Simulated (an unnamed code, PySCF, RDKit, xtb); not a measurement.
# CH5BCl2Si: a search for the lowest isomer

Only the formula CH5BCl2Si is given. Aim: find the structure of lowest free energy at 1000 K, then its properties.

The funnel: GFN2-xTB relaxations, single points with a density functional, relaxations at PBE0-D3(BJ)/def2-SVP, harmonic vibrations, and a last energy at a higher level. All values are calculated.

8 further runs of the same task are left out: 8 set aside as unsound or not needed.

### 1 Drawing up candidates

A program enumerates the bonding patterns with one Lewis structure each (two rings at most, one unusual centre or charged pair), with their diastereomers. O–O, O–halogen and N–halogen bonds and N–N–N chains are not drawn. That gives 39 candidates.

c026 B[Si](C)(Cl)Cl; c028 ClBC[SiH2]Cl; c050 B[SiH2]C(Cl)Cl; c064 C[SiH2]B(Cl)Cl; c074 [SiH3][B@H-](Cl)[CH+]Cl; c085 ClC[BH2-][SiH+]Cl; c129 ClCB[SiH2]Cl; c131 C[B-]([SiH2+])(Cl)Cl; c147 [SiH3][C@H](Cl)BCl; c186 C[Si+](Cl)[BH2-]Cl; c198 BC([SiH3])(Cl)Cl; c216 [BH3-][CH+][SiH](Cl)Cl; c224 BC[SiH](Cl)Cl; c235 C[Si@H](Cl)BCl; c248 CB[SiH](Cl)Cl; c261 [CH2+][B@H-](Cl)[SiH2]Cl; c294 Cl[CH+][BH2-][SiH2]Cl; c299 [SiH3][CH+][BH-](Cl)Cl; c324 [SiH3][C+](Cl)[BH2-]Cl; c361 [SiH3]CB(Cl)Cl; c371 [SiH3]BC(Cl)Cl; c447 ClB[SiH2]CCl; c539 C[SiH+][BH-](Cl)Cl; c548 C[B@H-](Cl)[SiH+]Cl; c598 [SiH3][BH2-][C+](Cl)Cl; c629 B[Si@H](Cl)CCl; c653 Cl[BH2-][SiH+]CCl; c682 [SiH3]B(Cl)CCl; c688 [SiH2+][B@H-](Cl)CCl; c724 Cl[BH2-][CH+][SiH2]Cl; c734 [CH2+][B-]([SiH3])(Cl)Cl; c777 B[C@H](Cl)[SiH2]Cl; c783 CB(Cl)[SiH2]Cl; c810 C[BH2-][Si+](Cl)Cl; c814 [SiH2+][BH2-]C(Cl)Cl; c820 [BH3-][C+](Cl)[SiH2]Cl; c825 [CH2+][BH2-][SiH](Cl)Cl; c859 [BH3-][SiH+]C(Cl)Cl; c943 [BH3-][Si+](Cl)CCl.

Candidates are built by distance geometry, with a force field where one applies, in up to four conformers (letters a to d). 16 starts with atoms placed at random are added, to find patterns that the rules miss.

### 2 First filter: tight binding

All 115 starts are relaxed the same way. One of them, c050b (enumerated, embedded by distance geometry and UFF), in full:

The input, start.xyz:

```xyz
10
c050b
C     -1.535199     0.328988    -0.640707
B      0.226535     1.768008     1.505895
Cl    -1.827842     1.894063    -1.394901
Cl    -2.827974     0.058823     0.520612
Si     0.100573     0.349063     0.191882
H     -0.572682     1.739935     2.426748
H      1.024668     2.640936     1.457248
H      1.168976     0.629311    -0.807718
H      0.339860    -0.960505     0.855023
H     -1.561843    -0.478126    -1.399669
```

The run is started by

```bash
$ xtb start.xyz --gfn 2 --opt
```

Output, shortened:

```text
* xtb version 6.7.1
[...]
          :  # basis functions                  43          :
[...]
          :  # electrons                        30          :
[...]
          :  Hamiltonian                  GFN2-xTB          :
[...]
          :  net charge                          0          :
          :  unpaired electrons                  0          :
[...]
   *** convergence criteria satisfied after 15 iterations ***
[...]
   *** GEOMETRY OPTIMIZATION CONVERGED AFTER 9 ITERATIONS ***
[...]
   *** convergence criteria satisfied after 3 iterations ***
[...]
         ::                     SUMMARY                     ::
         :::::::::::::::::::::::::::::::::::::::::::::::::::::
         :: total energy             -16.716787392656 Eh    ::
         :: gradient norm              0.000498170925 Eh/a0 ::
         :: HOMO-LUMO gap              2.233445230758 eV    ::
         ::.................................................::
         :: SCC energy               -16.799470174940 Eh    ::
         :: -> isotropic ES            0.035247371290 Eh    ::
         :: -> anisotropic ES         -0.000765099448 Eh    ::
         :: -> anisotropic XC         -0.001122091999 Eh    ::
         :: -> dispersion             -0.007759344340 Eh    ::
         :: repulsion energy           0.082682782284 Eh    ::
         :: add. restraining           0.000000000000 Eh    ::
         :: total charge              -0.000000000000 e     ::
         :::::::::::::::::::::::::::::::::::::::::::::::::::::
[...]
        15        2.0000           -0.3957018             -10.7676 (HOMO)
        16                         -0.3136242              -8.5341 (LUMO)
[...]
          | TOTAL ENERGY              -16.716787392656 Eh   |
          | GRADIENT NORM               0.000498170925 Eh/α |
          | HOMO-LUMO GAP               2.233445230758 eV   |
           -------------------------------------------------
[...]
```

### 3 What the search left

115 of the 115 relaxations converged; 31 ended on a minimum already found. 84 distinct structures remain, the lowest 22 here:

```csv
label,start,SMILES after,spin,energy (kcal/mol),note
c261b,drawn,ClBC[SiH2]Cl,singlet,0.0,bonds changed
c724a,drawn,ClBC[SiH2]Cl,singlet,0.0,bonds changed
c261c,drawn,ClBC[SiH2]Cl,singlet,0.1,bonds changed
c028a,drawn,ClBC[SiH2]Cl,singlet,0.1,
c261a,drawn,ClBC[SiH2]Cl,singlet,0.4,bonds changed
c216c,drawn,BC[SiH](Cl)Cl,singlet,1.3,bonds changed
c216b,drawn,BC[SiH](Cl)Cl,singlet,1.4,bonds changed
c224c,drawn,BC[SiH](Cl)Cl,singlet,4.5,
c248c,drawn,CB[SiH](Cl)Cl,singlet,6.6,
c825b,drawn,CB[SiH](Cl)Cl,singlet,6.7,bonds changed
c248a,drawn,CB[SiH](Cl)Cl,singlet,6.9,
c734a,drawn,[SiH3]CB(Cl)Cl,singlet,8.6,bonds changed
c186c,drawn,[CH3][Si]1([Cl])[BH2][Cl]1 ‡,singlet,9.1,bonds changed
c548b,drawn,[CH3][BH]1[Cl][SiH]1[Cl] ‡,singlet,9.4,bonds changed
c548a,drawn,[CH3][BH]1[Cl][SiH]1[Cl] ‡,singlet,9.4,bonds changed
c783a,drawn,CB(Cl)[SiH2]Cl,singlet,9.6,
c783c,drawn,CB(Cl)[SiH2]Cl,singlet,10.1,
c783b,drawn,CB(Cl)[SiH2]Cl,singlet,10.1,
c361b,drawn,[SiH3]CB(Cl)Cl,singlet,11.5,
c810a,drawn,[CH3][BH2][Si]([Cl])[Cl] ‡,singlet,11.8,
c026a,drawn,B[Si](C)(Cl)Cl,singlet,13.0,
c235b,drawn,C[Si@H](Cl)BCl,singlet,14.3,
```

‡ marks the bonded skeleton alone, with all bonds drawn single: no Lewis structure was assigned that passes a check against the bond lengths.

### 4 Second filter: single points

A choice of the minima (the low ones first, few conformers of a pattern, up to a cap) and the lowest that fell apart get a single point at r2SCAN-D4/def2-SVP on the tight-binding geometry, and one at HF/STO-3G for comparison. The lowest singlets are also tried as triplets at the same geometry (label ending in t). Within 30 kcal/mol but not screened, among others: c261c, c028a, c261a, c224c, c248a, c783b, c539c, c539b, c235c, c235a and 8 more. The first, c261b:

The input, input.yaml:

```yaml
basis:
  gaussian: {orbitals: def2-SVP}
crystal:
  periodic: [false, false, false]
  atoms:
    - symbol: C
      position_ang: [-0.010240, 1.673818, 0.295559]
    - symbol: B
      position_ang: [-1.309331, 1.337407, -0.498259]
    - symbol: Cl
      position_ang: [-2.289747, 0.037883, -0.005002]
    - symbol: Cl
      position_ang: [1.799757, 1.024304, -2.274674]
    - symbol: Si
      position_ang: [1.471935, 0.628854, -0.330189]
    - symbol: H
      position_ang: [0.268812, 2.722733, 0.195719]
    - symbol: H
      position_ang: [-0.101221, 1.456222, 1.358878]
    - symbol: H
      position_ang: [-1.625893, 1.924631, -1.464220]
    - symbol: H
      position_ang: [2.656277, 1.021698, 0.431702]
    - symbol: H
      position_ang: [1.202378, -0.798930, -0.185687]
scf: {lower_state_search: "off"}
output: {orbitals: {seedname: orbitals}}
hamiltonian: {xc: r2scan, dispersion: d4}
```

The run is started by

```bash
$ dft run input.yaml --threads 2 --pin off --max-ram 4350MiB --events-out events.jsonl --progress --plain --runs-dir runs
```

Output, shortened:

```text
Warning: RAYON_NUM_THREADS=2 ignored (pool sized by the plan → 2); use --threads N
Functional definition: r2SCAN
  name "r2SCAN"
[...]
1188 factors; their error is unknown
[...]
mean field -34705.20770645 eV, -1275.3928591774 hartree, gradient 9.3e-6 eV, S^2 0.000000; 0 other end points of the search recorded, 0 dependent functions left out
reference -34705.20771569 eV, -1275.3928595169 hartree; 32, 32 occupied and 75, 75 virtual orbitals, 1188 factors
Total energy: -34705.27476012 eV, -1275.3953233541 hartree
Checks for a lower state left out: stability, starts, cluster_reference, orbital_swaps, neighbouring_geometries, increment
```

Run time: 1 s. Hardware: 2 threads of Intel Xeon 6975P-C (Granite Rapids), shared host.

Relative energies in kcal/mol, each column from its lowest structure that stays in one piece:

| label | SMILES | spin | GFN2-xTB | HF/STO-3G | r2SCAN-D4/def2-SVP |
| --- | --- | --- | --- | --- | --- |
| c734a | [SiH3]CB(Cl)Cl | singlet | 8.6 | 3.3 | 0.0 |
| c361b | [SiH3]CB(Cl)Cl | singlet | 11.5 | 7.3 | 3.1 |
| c261b | ClBC[SiH2]Cl | singlet | 0.0 | 0.2 | 3.1 |
| c724a | ClBC[SiH2]Cl | singlet | 0.0 | 0.3 | 3.1 |
| c216c | BC[SiH](Cl)Cl | singlet | 1.3 | 0.0 | 6.3 |
| c216b | BC[SiH](Cl)Cl | singlet | 1.4 | 0.6 | 6.4 |
| c783a | CB(Cl)[SiH2]Cl | singlet | 9.6 | 4.8 | 9.3 |
| c783c | CB(Cl)[SiH2]Cl | singlet | 10.1 | 6.1 | 10.3 |
| c248c | CB[SiH](Cl)Cl | singlet | 6.6 | 3.6 | 13.2 |
| c825b | CB[SiH](Cl)Cl | singlet | 6.7 | 3.7 | 13.3 |
| c235b | C[Si@H](Cl)BCl | singlet | 14.3 | 6.1 | 14.2 |
| c026a | B[Si](C)(Cl)Cl | singlet | 13.0 | 2.0 | 15.5 |
| c186c | [CH3][Si]1([Cl])[BH2][Cl]1 ‡ | singlet | 9.1 | 16.6 | 19.4 |
| c548a | [CH3][BH]1[Cl][SiH]1[Cl] ‡ | singlet | 9.4 | 20.8 | 20.3 |
| c548b | [CH3][BH]1[Cl][SiH]1[Cl] ‡ | singlet | 9.4 | 20.8 | 20.7 |
| c810a | [CH3][BH2][Si]([Cl])[Cl] ‡ | singlet | 11.8 | 38.4 | 28.1 |
| c532 | [CH2][BH][SiH][Cl].[ClH] ‡ | singlet | 66.9 | 135.4 | 84.7 |
| c261bt | ClBC[SiH2]Cl | triplet | – | – | 112.1 |
| c734at | [SiH3]CB(Cl)Cl | triplet | – | – | 127.9 |

‡ marks the bonded skeleton alone, with all bonds drawn single: no Lewis structure was assigned that passes a check against the bond lengths.

Measured from c734a, GFN2-xTB misplaces c810a by 25 kcal/mol against r2SCAN-D4/def2-SVP, so minima dropped on its energies alone could hide the lowest isomer.

### 5 Refinement at PBE0-D3(BJ)/def2-SVP

6 candidates are relaxed at PBE0-D3(BJ)/def2-SVP (chosen among the lowest in one piece). The first, c734a:

The input, input.yaml:

```yaml
crystal:
  periodic: [false, false, false]
  atoms:
    - symbol: C
      position_ang: [0.249469, 1.896058, -0.327712]
    - symbol: B
      position_ang: [1.684715, 1.328720, -0.505612]
    - symbol: Cl
      position_ang: [2.727905, 1.089861, 0.849084]
    - symbol: Cl
      position_ang: [2.251325, 0.815609, -2.054587]
    - symbol: Si
      position_ang: [-1.012677, 0.474024, -0.018808]
    - symbol: H
      position_ang: [-0.095867, 2.430090, -1.211767]
    - symbol: H
      position_ang: [0.171157, 2.574186, 0.521040]
    - symbol: H
      position_ang: [-0.657835, -0.228166, 1.212642]
    - symbol: H
      position_ang: [-1.001373, -0.442311, -1.158608]
    - symbol: H
      position_ang: [-2.320393, 1.117157, 0.112501]
basis:
  gaussian:
    orbitals: def2-SVP
hamiltonian:
  xc: pbe0
  dispersion: d3bj
scf:
  lower_state_search: off
relax:
  f_tol: 0.003
```

The run is started by

```bash
$ dft run input.yaml --threads 2 --pin off --max-ram 4350MiB --events-out events.jsonl --progress --plain --runs-dir runs
```

Output, shortened:

```text
Warning: RAYON_NUM_THREADS=2 ignored (pool sized by the plan → 2); use --threads N
[...]
Functional definition: PBE0
  name "PBE0"
[...]
1115 factors; integrals over basis functions are off by at most 4.9e-4 eV
[...]
mean field -34694.90239046 eV, -1275.0141457998 hartree, gradient 4.1e-6 eV, S^2 0.000000; 0 other end points of the search recorded, 0 dependent functions left out
[...]
Atom 6 at     0.184263     2.581339     0.531428 Å, force    -0.000025    -0.000308    -0.000102 eV/Å
Atom 7 at    -0.634741    -0.230627     1.223345 Å, force    -0.000089     0.000035    -0.000188 eV/Å
Atom 8 at    -1.000771    -0.441973    -1.172234 Å, force    -0.000379     0.000146     0.000370 eV/Å
Atom 9 at    -2.365325     1.092087     0.136008 Å, force     0.000449    -0.000059     0.000015 eV/Å
Dipole moment:    -0.258640     0.177413     0.024529 e Å
Checks for a lower state left out: stability, starts, cluster_reference, orbital_swaps, neighbouring_geometries, increment
```

It took 11 s on 2 threads of Intel Xeon 6975P-C (Granite Rapids), shared host.

Energy change by step (eV): 0.0000, -0.0589, -0.0484, -0.0730, -0.0741, -0.0742, -0.0742, -0.0742.

After the run. Bond lengths: C1–B2 1.545 Å, B2–Cl3 1.757 Å, B2–Cl4 1.757 Å, C1–Si5 1.899 Å, C1–H6 1.101 Å, C1–H7 1.101 Å, Si5–H8 1.493 Å, Si5–H9 1.493 Å, Si5–H10 1.494 Å. Some angles: C1–B2–Cl3 121.1°, C1–B2–Cl4 121.1°, Cl3–B2–Cl4 117.7°, B2–C1–Si5 110.3°, B2–C1–H6 111.8°, B2–C1–H7 111.8°, Si5–C1–H6 106.4°, Si5–C1–H7 106.4°, C1–Si5–H8 110.0°, C1–Si5–H9 110.0°.

### 6 Ranking at PBE0-D3(BJ)/def2-SVP

```
label     spin  r2SCAN-D4/def2-SVP (kcal/mol)  PBE0-D3(BJ)/def2-SVP, relaxed (kcal/mol)   time                   note
c734a  singlet                            0.0                                       0.0   11 s                       
c361b  singlet                            3.1                                       0.0   38 s  same minimum as c734a
c724a  singlet                            3.1                                       1.6   18 s  same minimum as c261b
c261b  singlet                            3.1                                       1.6   21 s                       
c216c  singlet                            6.3                                       5.4   25 s                       
c216b  singlet                            6.4                                       5.4  9.3 s
```

c734a: Bond lengths: C1–B2 1.545 Å, B2–Cl3 1.757 Å, B2–Cl4 1.757 Å, C1–Si5 1.899 Å, C1–H6 1.101 Å, C1–H7 1.101 Å, Si5–H8 1.493 Å, Si5–H9 1.493 Å, Si5–H10 1.494 Å. Some angles: C1–B2–Cl3 121.1°, C1–B2–Cl4 121.1°, Cl3–B2–Cl4 117.7°, B2–C1–Si5 110.3°, B2–C1–H6 111.8°, B2–C1–H7 111.8°, Si5–C1–H6 106.4°, Si5–C1–H7 106.4°, C1–Si5–H8 110.0°, C1–Si5–H9 110.0°.

c361b: Bond lengths: C1–B2 1.545 Å, B2–Cl3 1.757 Å, B2–Cl4 1.757 Å, C1–Si5 1.899 Å, Si5–H6 1.493 Å, Si5–H7 1.494 Å, Si5–H8 1.493 Å, C1–H9 1.101 Å, C1–H10 1.101 Å. Some angles: C1–B2–Cl3 121.1°, C1–B2–Cl4 121.1°, Cl3–B2–Cl4 117.7°, B2–C1–Si5 110.3°, B2–C1–H9 111.8°, B2–C1–H10 111.8°, Si5–C1–H9 106.4°, Si5–C1–H10 106.4°, C1–Si5–H6 110.0°, C1–Si5–H7 109.3°.

c724a: Bond lengths: C1–B2 1.549 Å, B2–Cl3 1.757 Å, C1–Si5 1.880 Å, Cl4–Si5 2.074 Å, C1–H6 1.101 Å, B2–H7 1.204 Å, C1–H8 1.104 Å, Si5–H9 1.489 Å, Si5–H10 1.488 Å. Some angles: C1–B2–Cl3 120.0°, B2–C1–Si5 110.3°, C1–Si5–Cl4 109.6°, C1–B2–H7 123.4°, Cl3–B2–H7 116.5°, B2–C1–H6 112.2°, B2–C1–H8 112.4°, Si5–C1–H6 107.2°, Si5–C1–H8 104.2°, C1–Si5–H9 110.4°.

c261b: Bond lengths: C1–B2 1.549 Å, B2–Cl3 1.757 Å, C1–Si5 1.880 Å, Cl4–Si5 2.074 Å, C1–H6 1.101 Å, C1–H7 1.104 Å, B2–H8 1.204 Å, Si5–H9 1.490 Å, Si5–H10 1.488 Å. Some angles: C1–B2–Cl3 120.0°, B2–C1–Si5 110.3°, C1–Si5–Cl4 109.6°, C1–B2–H8 123.5°, Cl3–B2–H8 116.5°, B2–C1–H6 112.2°, B2–C1–H7 112.4°, Si5–C1–H6 107.2°, Si5–C1–H7 104.2°, C1–Si5–H9 110.4°.

### 7 Are they minima? Harmonic frequencies

The lowest few in one piece go on as finalists. Harmonic vibrations at PBE0-D3(BJ)/def2-SVP test each finalist and give the zero-point energy and the thermal terms. The first, c734a:

The input, input.yaml:

```yaml
crystal:
  periodic: [false, false, false]
  atoms:
    - {symbol: C, position_ang: [0.248891, 1.904866, -0.335275]}
    - {symbol: B, position_ang: [1.671075, 1.324064, -0.504222]}
    - {symbol: Cl, position_ang: [2.719104, 1.072748, 0.883210]}
    - {symbol: Cl, position_ang: [2.262956, 0.817332, -2.078838]}
    - {symbol: Si, position_ang: [-0.999370, 0.508530, -0.021215]}
    - {symbol: H, position_ang: [-0.089657, 2.426862, -1.244034]}
    - {symbol: H, position_ang: [0.184263, 2.581339, 0.531428]}
    - {symbol: H, position_ang: [-0.634741, -0.230627, 1.223345]}
    - {symbol: H, position_ang: [-1.000771, -0.441973, -1.172234]}
    - {symbol: H, position_ang: [-2.365325, 1.092087, 0.136008]}
basis:
  gaussian: {orbitals: def2-SVP}
hamiltonian: {xc: pbe0, dispersion: d3bj}
scf: {lower_state_search: off}
phonons: {}
```

The run is started by

```bash
$ dft run input.yaml --threads 2 --pin off --max-ram 4350MiB --events-out events.jsonl --progress --plain --runs-dir runs
```

Output, shortened:

```text
Warning: RAYON_NUM_THREADS=2 ignored (pool sized by the plan → 2); use --threads N
[... 2 set-up lines as earlier in the session ...]
[...]
1124 factors; integrals over basis functions are off by at most 3.5e-4 eV
[...]
mean field -34694.97714542 eV, -1275.0168929940 hartree, gradient 3.3e-6 eV, S^2 0.000000; 0 other end points of the search recorded, 0 dependent functions left out
[...]
Atom 9 at    -2.365325     1.092087     0.136008 Å, force     0.000449    -0.000058     0.000013 eV/Å
Dipole moment:    -0.258640     0.177414     0.024529 e Å
Vibrations: 36.50 109.16 112.84 275.63 295.49 482.29 521.47 523.45 661.68 717.56 775.41 916.14 931.48 943.84 946.02 1021.40 1101.35 1175.67 1401.65 2237.36 2246.04 2249.20 3086.29 3165.31 cm⁻¹, zero-point energy 1.607656 eV
Checks for a lower state left out: stability, starts, cluster_reference, orbital_swaps, neighbouring_geometries, increment
```

Wall time 66 s (2 threads of Intel Xeon 6975P-C (Granite Rapids), shared host).

### 8 c216b is a saddle point: moving off it

The lowest mode of c216b is imaginary, 24i cm⁻¹. The structure is pushed 0.25 Å along it and relaxed again.

The input, input.yaml:

```yaml
crystal:
  periodic: [false, false, false]
  atoms:
    - symbol: C
      position_ang: [-0.432560, 1.440085, 0.180574]
    - symbol: B
      position_ang: [0.551252, 2.633943, -0.054503]
    - symbol: Cl
      position_ang: [1.946623, -0.727207, 0.302178]
    - symbol: Cl
      position_ang: [0.600954, 0.211886, -2.615152]
    - symbol: Si
      position_ang: [0.203352, -0.110619, -0.622816]
    - symbol: H
      position_ang: [-0.517194, 1.145001, 1.255865]
    - symbol: H
      position_ang: [1.536390, 2.772167, 0.653713]
    - symbol: H
      position_ang: [0.330457, 3.420263, -0.971292]
    - symbol: H
      position_ang: [-1.443764, 1.582093, -0.257672]
    - symbol: H
      position_ang: [-0.773857, -1.233034, -0.539466]
basis:
  gaussian: {orbitals: def2-SVP}
hamiltonian: {xc: pbe0, dispersion: d3bj}
scf: {lower_state_search: off}
relax: {f_tol: 0.003}
```

The run is started by

```bash
$ dft run input.yaml --threads 2 --pin off --max-ram 4350MiB --events-out events.jsonl --progress --plain --runs-dir runs
```

Output, shortened:

```text
Warning: RAYON_NUM_THREADS=2 ignored (pool sized by the plan → 2); use --threads N
[...]
[... 2 set-up lines as earlier in the session ...]
[...]
1119 factors; integrals over basis functions are off by at most 3.9e-4 eV
[...]
mean field -34694.71904523 eV, -1275.0074079869 hartree, gradient 5.5e-6 eV, S^2 0.000000; 0 other end points of the search recorded, 0 dependent functions left out
[...]
Atom 6 at     1.550588     2.739904     0.542669 Å, force    -0.001267     0.000005    -0.000863 eV/Å
Atom 7 at     0.275590     3.426212    -0.953786 Å, force     0.000282    -0.000620     0.000682 eV/Å
Atom 8 at    -1.456339     1.578421    -0.192897 Å, force     0.000541    -0.000076    -0.000124 eV/Å
Atom 9 at    -0.786367    -1.214841    -0.595414 Å, force     0.000215     0.000079     0.000065 eV/Å
Dipole moment:    -0.397689     0.014150     0.211357 e Å
Checks for a lower state left out: stability, starts, cluster_reference, orbital_swaps, neighbouring_geometries, increment
```

Wall time 22 s (2 threads of Intel Xeon 6975P-C (Granite Rapids), shared host).

The energy changes by -0.01 kcal/mol.

### 9 Thermal terms of the finalists

At 1000 K and 1 atm, ideal gas, rigid rotor and harmonic oscillator:

| label | SMILES | spin | point group | lowest mode (cm⁻¹) | zero-point (kcal/mol) | G − E (kcal/mol) |
| --- | --- | --- | --- | --- | --- | --- |
| c734a | [SiH3]CB(Cl)Cl | singlet | Cs | 36 | 37.1 | -62.4 |
| c261b | ClBC[SiH2]Cl | singlet | C1 | 28 | 37.9 | -62.9 |
| c216c | BC[SiH](Cl)Cl | singlet | C1 | 46 | 37.9 | -62.9 |
| c216b | BC[SiH](Cl)Cl | singlet | C1 | 30 | 37.8 | -63.8 |

Chiral structures get −RT ln 2 for their mirror image.

### 10 Energies at the top level

Each finalist gets a single point at CCSD(T)/def2-SVP + MP2/def2-TZVPP - MP2/def2-SVP.

c734a, CCSD(T)/def2-SVP:

The input, input.yaml:

```yaml
crystal:
  periodic: [false, false, false]
  atoms:
    - {symbol: C, position_ang: [0.248891, 1.904866, -0.335275]}
    - {symbol: B, position_ang: [1.671075, 1.324064, -0.504222]}
    - {symbol: Cl, position_ang: [2.719104, 1.072748, 0.883210]}
    - {symbol: Cl, position_ang: [2.262956, 0.817332, -2.078838]}
    - {symbol: Si, position_ang: [-0.999370, 0.508530, -0.021215]}
    - {symbol: H, position_ang: [-0.089657, 2.426862, -1.244034]}
    - {symbol: H, position_ang: [0.184263, 2.581339, 0.531428]}
    - {symbol: H, position_ang: [-0.634741, -0.230627, 1.223345]}
    - {symbol: H, position_ang: [-1.000771, -0.441973, -1.172234]}
    - {symbol: H, position_ang: [-2.365325, 1.092087, 0.136008]}
basis:
  gaussian: {orbitals: def2-SVP}
correlation: {method: ccsd_t, frozen_orbitals: {B: 1, Cl: 5, Si: 5, C: 1, H: 0}}
```

The run is started by

```bash
$ dft run input.yaml --threads 2 --pin off --max-ram 4350MiB --events-out events.jsonl --progress --plain --runs-dir runs
```

Output, shortened:

```text
Warning: RAYON_NUM_THREADS=2 ignored (pool sized by the plan → 2); use --threads N
Functional definition: HF
  name "HF"
[...]
1035 factors; integrals over basis functions are off by at most 1.2e-3 eV
[...]
mean field -34641.98383886 eV, -1273.0694248980 hartree, gradient 7.6e-6 eV, S^2 0.000000; 0 other end points of the search recorded, 0 dependent functions left out
17 core orbitals not correlated: weight in the atoms' cores, before any rotation towards them, 1.000 or more for the frozen orbitals, at most 0.000 for the correlated occupied ones
reference -34641.98383886 eV, -1273.0694248980 hartree; 15, 15 occupied and 75, 75 virtual orbitals, 1035 factors
second order -16.16243197 eV of doubles, -0.00000000 eV of singles
cycle   1  -17.31314608 eV  change    -1.2e0 eV  update   9.2e-2
[...]
cycle   9  -17.82687542 eV  change   -6.5e-6 eV  update   1.3e-5
perturbative correction -0.49148693 eV, -0.0180618115 hartree
Total energy: -34660.30220121 eV, -1273.7426122979 hartree
```

Run time: 4.2 s. Hardware: 2 threads of Intel Xeon 6975P-C (Granite Rapids), shared host.

[end of part 1 of 2]
